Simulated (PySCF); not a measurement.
# NiH₆O₆ (-2): ligand-field states, part 2 of 3

PySCF 2.14.0. Atoms count from 0. The steps go on from the part before.

## (4) Ligand-field states: state-averaged CASSCF (axial bond length × 0.95) in water

Job settings and geometry (Å):

```
{"job": {"kind": "lf", "basis": {"metal": "x2c-TZVPall", "ligand": "x2c-SVPall"}, "nevpt": true, "solvent": "water", "reuse": true}, "charge": -2, "metal": "Ni", "open_shell": "d6"}
Ni     0.000000     0.000000     0.000000
O      0.000000     0.000000     1.719500
H      0.800000     0.000000     2.259500
O      0.000000     0.000000    -1.719500
H     -0.800000     0.000000    -2.259500
O      1.810000     0.000000     0.000000
H      2.350000     0.800000     0.000000
O     -1.810000     0.000000     0.000000
H     -2.350000    -0.800000     0.000000
O      0.000000     1.810000     0.000000
H      0.000000     2.350000     0.800000
O     -0.000000    -1.810000     0.000000
H     -0.000000    -2.350000    -0.800000
```

With the program's defaults for keys left out, this is: state-averaged CASSCF of the metal d shell, SC-NEVPT2 on the averaged canonical orbitals, state-interaction spin-orbit coupling.

Output:

```text
basis functions 162, electrons 84, active (6e, 5o)
start from the orbitals of the previous structure
stage 1: DIIS on the effective Fock matrix, level shift 0.30
cycle   1  E = -1969.7598314702  dE = -1.970e+03  max|g| = 3.363e+00
cycle   2  E = -1971.3523702749  dE = -1.593e+00  max|g| = 2.559e-01
cycle   3  E = -1971.3183565202  dE =  3.401e-02  max|g| = 3.704e-01
cycle   4  E = -1971.3427034238  dE = -2.435e-02  max|g| = 1.030e-01
cycle   5  E = -1970.6047099651  dE =  7.380e-01  max|g| = 6.001e-01
cycle   6  E = -1968.7723401839  dE =  1.832e+00  max|g| = 1.572e+00
cycle   7  E = -1968.2148952246  dE =  5.574e-01  max|g| = 1.873e+00
cycle   8  E = -1968.1001859912  dE =  1.147e-01  max|g| = 1.876e+00
cycle   9  E = -1968.0749084325  dE =  2.528e-02  max|g| = 1.870e+00
cycle  10  E = -1968.0974685852  dE = -2.256e-02  max|g| = 1.836e+00
cycle  11  E = -1968.1534416705  dE = -5.597e-02  max|g| = 1.806e+00
cycle  12  E = -1968.2313057020  dE = -7.786e-02  max|g| = 1.750e+00
cycle  13  E = -1968.2543775898  dE = -2.307e-02  max|g| = 1.736e+00
cycle  14  E = -1968.2978728916  dE = -4.350e-02  max|g| = 1.712e+00
cycle  15  E = -1969.8989935261  dE = -1.601e+00  max|g| = 8.987e-01
stage 2: quasi-Newton rotations from the point of smallest gradient
cycle  17  E = -1971.3991855209  dE = -5.648e-02  max|g| = 1.646e-01
cycle  18  E = -1971.4275336824  dE = -2.835e-02  max|g| = 7.964e-02
cycle  19  E = -1971.4323310719  dE = -4.797e-03  max|g| = 2.636e-02
cycle  20  E = -1971.4327000103  dE = -3.689e-04  max|g| = 8.238e-03
cycle  21  E = -1971.4328012776  dE = -1.013e-04  max|g| = 6.225e-03
cycle  22  E = -1971.4328288084  dE = -2.753e-05  max|g| = 1.373e-03
cycle  23  E = -1971.4328313781  dE = -2.570e-06  max|g| = 7.837e-04
cycle  24  E = -1971.4328316971  dE = -3.190e-07  max|g| = 1.397e-04
cycle  25  E = -1971.4328317344  dE = -3.732e-08  max|g| = 1.175e-04
cycle  26  E = -1971.4328317426  dE = -8.162e-09  max|g| = 4.000e-05
cycle  27  E = -1971.4328317436  dE = -9.998e-10  max|g| = 1.117e-05
cycle  28  E = -1971.4328317437  dE = -9.254e-11  max|g| = 8.047e-06
converged average energy = -1971.4328317437

 mult deg   label        CASSCF/cm-1   NEVPT2/cm-1
   1   1   1Ag                 0.0           0.0
   3   1   3Ag              8410.3       26730.9
   3   1   3Ag              5144.8       28925.6
   3   1   3Ag              7270.5       32011.0
   3   1   3Ag             12985.5       33507.8
   1   1   1Ag             16241.5       34642.1
   1   1   1Ag             13045.0       36896.0
   3   1   3Ag             13528.4       37138.9
   1   1   1Ag             15797.7       40362.3
   3   1   3Ag             16581.7       40870.7
   1   1   1Ag             25150.9       46263.9
   5   1   5Ag              7618.7       47382.0
   5   1   5Ag              8199.2       47791.9
   1   1   1Ag             25939.2       49888.1
   5   1   5Ag              9060.8       51064.6
   1   1   1Ag             28634.4       54965.8
   3   1   3Ag             24266.9       59645.9
   3   1   3Ag             24308.8       62996.3
   3   1   3Ag             27611.8       63952.5
   3   1   3Ag             28055.2       64309.4
   3   1   3Ag             28707.7       65573.5
   3   1   3Ag             29121.7       68358.6
   3   1   3Ag             32881.7       68563.4
   3   1   3Ag             34680.0       68933.6
   3   1   3Ag             31831.9       69012.6
   3   1   3Ag             33054.5       69612.6
   3   1   3Ag             34874.9       70348.4
   1   1   1Ag             35732.0       70485.7
   1   1   1Ag             38771.6       71235.2
   1   1   1Ag             39737.4       71767.1
   3   1   3Ag             35752.9       72399.6
   1   1   1Ag             34428.1       72406.0
   3   1   3Ag             33225.5       73687.2
   3   1   3Ag             34779.8       73874.0
   1   1   1Ag             36677.2       75030.7
   1   1   1Ag             43464.5       78139.0
   5   1   5Ag             28650.6       79030.5
   1   1   1Ag             45649.0       79671.1
   1   1   1Ag             40744.5       79703.9
   3   1   3Ag             46238.5       79870.5
   1   1   1Ag             44445.7       80207.1
   1   1   1Ag             44156.8       80401.8
   1   1   1Ag             46466.3       80711.2
   1   1   1Ag             47553.2       81707.2
   1   1   1Ag             47241.8       83921.5
   5   1   5Ag             33764.9       83948.3
   3   1   3Ag             46753.1       88104.1
   3   1   3Ag             51754.9       89793.8
   1   1   1Ag             55932.1       92112.6
   1   1   1Ag             56269.9       92625.3
   1   1   1Ag             57365.2       93021.5
   3   1   3Ag             53107.4       94321.0
   3   1   3Ag             48690.0       94321.7
   3   1   3Ag             52614.2       96849.9
   3   1   3Ag             54059.2       96886.5
   3   1   3Ag             55047.5       97626.6
   3   1   3Ag             57582.9       98403.9
   1   1   1Ag             59874.5       99559.3
   1   1   1Ag             62728.4       99855.5
   3   1   3Ag             55953.3      102267.4

spin-orbit levels / cm-1
      0.00  x1  1Ag 1.00
  26685.50  x1  3Ag 0.97
  26700.09  x1  3Ag 0.98
  26722.72  x1  3Ag 0.99
  28888.20  x1  3Ag 0.98
  28953.72  x1  3Ag 0.96
  28985.25  x1  3Ag 0.97
  31902.35  x1  3Ag 0.94 3Ag 0.05
  31984.67  x1  3Ag 0.93 3Ag 0.05
  32063.61  x1  3Ag 0.98
  33462.81  x1  3Ag 0.96
  33585.14  x1  3Ag 0.93 3Ag 0.06
  33615.37  x1  3Ag 0.95 3Ag 0.05
  34627.89  x1  1Ag 0.94 3Ag 0.03
  36740.64  x1  1Ag 0.62 3Ag 0.36
  37166.86  x1  3Ag 0.98
  37178.44  x1  3Ag 0.97
  37421.50  x1  3Ag 0.63 1Ag 0.36
  40158.62  x1  1Ag 0.73 3Ag 0.26
  40932.21  x1  3Ag 0.99
  40940.67  x1  3Ag 0.98
  41162.37  x1  3Ag 0.74 1Ag 0.26
  46299.42  x1  1Ag 1.00
  47211.57  x1  5Ag 0.74 5Ag 0.26
  47213.13  x1  5Ag 0.74 5Ag 0.26
  47334.87  x1  5Ag 0.85 5Ag 0.14
  47381.53  x1  5Ag 0.88 5Ag 0.12
  47430.84  x1  5Ag 0.99
  47846.83  x1  5Ag 0.99
  47911.90  x1  5Ag 0.85 5Ag 0.14
```

Run time: 12 s. Hardware: 1 thread of Arm Neoverse V2, shared host; peak memory 0.43 GiB.

Warnings kept with the result: strongly covalent, metal-shell active space is small for this complex.

Key values:

| quantity | value |
| --- | --- |
| spin-orbit constant ζ | 616 cm⁻¹ |

Powder susceptibility:

| T (K) | χT (cm³ K/mol) | μ(eff) |
| --- | --- | --- |
| 2 | 0.000 | 0.03 |
| 20 | 0.001 | 0.09 |
| 100 | 0.005 | 0.20 |
| 300 | 0.015 | 0.34 |

## (5) Ligand-field states: state-averaged CASSCF (axial bond length × 1.05) in water

Settings changed since step 4:

```diff
@@ -2,6 +2,6 @@
 Ni     0.000000     0.000000     0.000000
-O      0.000000     0.000000     1.719500
-H      0.800000     0.000000     2.259500
-O      0.000000     0.000000    -1.719500
-H     -0.800000     0.000000    -2.259500
+O      0.000000     0.000000     1.900500
+H      0.800000     0.000000     2.440500
+O      0.000000     0.000000    -1.900500
+H     -0.800000     0.000000    -2.440500
 O      1.810000     0.000000     0.000000
```

Level: state-averaged CASSCF of the metal d shell, SC-NEVPT2 on the averaged canonical orbitals, state-interaction spin-orbit coupling.

Output:

```text
basis functions 162, electrons 84, active (6e, 5o)
start from the orbitals of the previous structure
stage 1: DIIS on the effective Fock matrix, level shift 0.30
cycle   1  E = -1968.7174793329  dE = -1.969e+03  max|g| = 3.469e+00
cycle   2  E = -1971.0322669630  dE = -2.315e+00  max|g| = 4.603e-01
cycle   3  E = -1970.9708961152  dE =  6.137e-02  max|g| = 9.229e-01
cycle   4  E = -1971.3785359729  dE = -4.076e-01  max|g| = 8.379e-02
cycle   5  E = -1971.4348644484  dE = -5.633e-02  max|g| = 3.832e-02
cycle   6  E = -1971.4242638119  dE =  1.060e-02  max|g| = 1.417e-01
cycle   7  E = -1971.3762047990  dE =  4.806e-02  max|g| = 9.864e-02
cycle   8  E = -1971.2654398875  dE =  1.108e-01  max|g| = 2.141e-01
cycle   9  E = -1971.0772529878  dE =  1.882e-01  max|g| = 3.794e-01
cycle  10  E = -1970.8808577901  dE =  1.964e-01  max|g| = 5.136e-01
cycle  11  E = -1970.7019822316  dE =  1.789e-01  max|g| = 6.069e-01
cycle  12  E = -1970.5673353468  dE =  1.346e-01  max|g| = 7.188e-01
cycle  13  E = -1970.4548057511  dE =  1.125e-01  max|g| = 7.159e-01
cycle  14  E = -1970.4044561231  dE =  5.035e-02  max|g| = 7.915e-01
cycle  15  E = -1970.3961278882  dE =  8.328e-03  max|g| = 7.835e-01
stage 2: quasi-Newton rotations from the point of smallest gradient
cycle  17  E = -1971.4530896546  dE = -1.823e-02  max|g| = 4.776e-02
cycle  19  E = -1971.4618241339  dE = -8.734e-03  max|g| = 2.644e-02
cycle  20  E = -1971.4674354146  dE = -5.611e-03  max|g| = 1.984e-02
cycle  21  E = -1971.4691823265  dE = -1.747e-03  max|g| = 1.003e-02
cycle  22  E = -1971.4698245612  dE = -6.422e-04  max|g| = 5.006e-03
cycle  23  E = -1971.4699114471  dE = -8.689e-05  max|g| = 3.081e-03
cycle  24  E = -1971.4699328173  dE = -2.137e-05  max|g| = 9.054e-04
cycle  25  E = -1971.4699354473  dE = -2.630e-06  max|g| = 4.360e-04
cycle  26  E = -1971.4699359121  dE = -4.648e-07  max|g| = 1.911e-04
cycle  27  E = -1971.4699360053  dE = -9.327e-08  max|g| = 7.855e-05
cycle  28  E = -1971.4699360188  dE = -1.346e-08  max|g| = 4.071e-05
cycle  29  E = -1971.4699360222  dE = -3.389e-09  max|g| = 2.237e-05
cycle  30  E = -1971.4699360229  dE = -6.933e-10  max|g| = 1.075e-05
cycle  31  E = -1971.4699360230  dE = -1.419e-10  max|g| = 4.047e-06
converged average energy = -1971.4699360230

 mult deg   label        CASSCF/cm-1   NEVPT2/cm-1
   1   1   1Ag                 0.0           0.0
   3   1   3Ag              1869.5       27174.6
   3   1   3Ag              4809.1       31960.4
   3   1   3Ag               728.7       32243.7
   3   1   3Ag              6304.3       33977.6
   1   1   1Ag              9582.8       34841.8
   1   1   1Ag             12596.5       38970.6
   1   1   1Ag              8857.1       39932.8
   3   1   3Ag             10205.3       40159.9
   3   1   3Ag              9492.1       40184.0
   1   1   1Ag             18443.8       47990.5
   5   1   5Ag              -289.8       48424.3
   5   1   5Ag               -56.2       48761.4
   5   1   5Ag               761.5       50117.7
   1   1   1Ag             21077.3       54074.3
   1   1   1Ag             21659.8       55666.0
   3   1   3Ag             15119.7       60455.0
   3   1   3Ag             18555.5       61627.5
   3   1   3Ag             19913.8       64307.3
   3   1   3Ag             19704.7       64707.7
   3   1   3Ag             17989.0       65029.3
   3   1   3Ag             20648.8       66799.1
   3   1   3Ag             23897.8       68680.4
   3   1   3Ag             26132.0       69930.5
   3   1   3Ag             24921.0       70394.6
   3   1   3Ag             27097.2       70397.0
   3   1   3Ag             26660.8       70589.2
   1   1   1Ag             26859.0       71278.7
   3   1   3Ag             26143.5       71790.8
   3   1   3Ag             24306.1       71795.5
   1   1   1Ag             27304.0       72007.9
   3   1   3Ag             24372.1       72102.1
   1   1   1Ag             29605.3       72220.0
   1   1   1Ag             29882.5       72438.3
   1   1   1Ag             30202.1       73122.3
   1   1   1Ag             33250.9       76855.1
   5   1   5Ag             18060.7       77933.1
   1   1   1Ag             35110.3       78904.4
   1   1   1Ag             36223.1       79043.4
   1   1   1Ag             38216.5       79132.5
   1   1   1Ag             35558.8       79451.9
   1   1   1Ag             37754.1       81460.7
   1   1   1Ag             36778.0       81942.5
   5   1   5Ag             22318.5       81968.4
   1   1   1Ag             39096.9       82754.2
   3   1   3Ag             39114.2       83867.5
   3   1   3Ag             40051.6       86314.8
   3   1   3Ag             37354.3       89714.7
   3   1   3Ag             37550.3       90782.4
   1   1   1Ag             46643.6       91917.2
   3   1   3Ag             43081.0       94366.6
   1   1   1Ag             47075.6       94688.8
   3   1   3Ag             44010.3       94782.0
   1   1   1Ag             48831.5       95333.9
   3   1   3Ag             41322.5       95888.8
   3   1   3Ag             44904.6       96884.4
   1   1   1Ag             52593.9       97269.0
   3   1   3Ag             45301.8       97668.4
   1   1   1Ag             49390.8       97871.6
   3   1   3Ag             48508.7       98198.2

spin-orbit levels / cm-1
      0.00  x1  1Ag 1.00
  27147.48  x1  3Ag 0.99
  27160.33  x1  3Ag 0.99
  27167.48  x1  3Ag 0.99
  31755.79  x1  3Ag 0.66 3Ag 0.33
  31761.99  x1  3Ag 0.71 3Ag 0.28
  31941.49  x1  3Ag 0.99
  32273.94  x1  3Ag 0.99
  32366.95  x1  3Ag 0.62 3Ag 0.34
  32430.15  x1  3Ag 0.69 3Ag 0.28
  33853.97  x1  3Ag 0.81 1Ag 0.14 3Ag 0.05
  33999.58  x1  3Ag 0.99
  34048.99  x1  3Ag 0.97
  35053.92  x1  1Ag 0.84 3Ag 0.15
  38638.09  x1  1Ag 0.78 3Ag 0.11 3Ag 0.11
  39633.05  x1  1Ag 0.60 3Ag 0.28 3Ag 0.12
  39925.69  x1  3Ag 0.52 3Ag 0.46
  40228.66  x1  3Ag 0.47 3Ag 0.41 1Ag 0.11
  40253.34  x1  3Ag 0.52 3Ag 0.36 1Ag 0.11
  40471.17  x1  3Ag 0.54 3Ag 0.45
  40494.69  x1  3Ag 0.54 3Ag 0.45
  40550.34  x1  3Ag 0.40 1Ag 0.38 3Ag 0.21
  48021.29  x1  1Ag 1.00
  48207.55  x1  5Ag 0.69 5Ag 0.29
  48210.65  x1  5Ag 0.68 5Ag 0.30
  48320.90  x1  5Ag 0.77 5Ag 0.19 5Ag 0.04
  48403.72  x1  5Ag 0.85 5Ag 0.15
  48450.86  x1  5Ag 0.97
  48780.97  x1  5Ag 0.96
  48868.80  x1  5Ag 0.77 5Ag 0.20
```

Wall time 12 s (1 thread of Arm Neoverse V2, shared host); peak memory 0.43 GiB.

Warnings kept with the result: strongly covalent, metal-shell active space is small for this complex.

From this job:

| quantity | value |
| --- | --- |
| spin-orbit constant ζ | 610 cm⁻¹ |

Powder susceptibility:

| T (K) | χT (cm³ K/mol) | μ(eff) |
| --- | --- | --- |
| 2 | 0.000 | 0.03 |
| 20 | 0.001 | 0.09 |
| 100 | 0.005 | 0.20 |
| 300 | 0.014 | 0.34 |

(Part 2 of 3 ends here.)
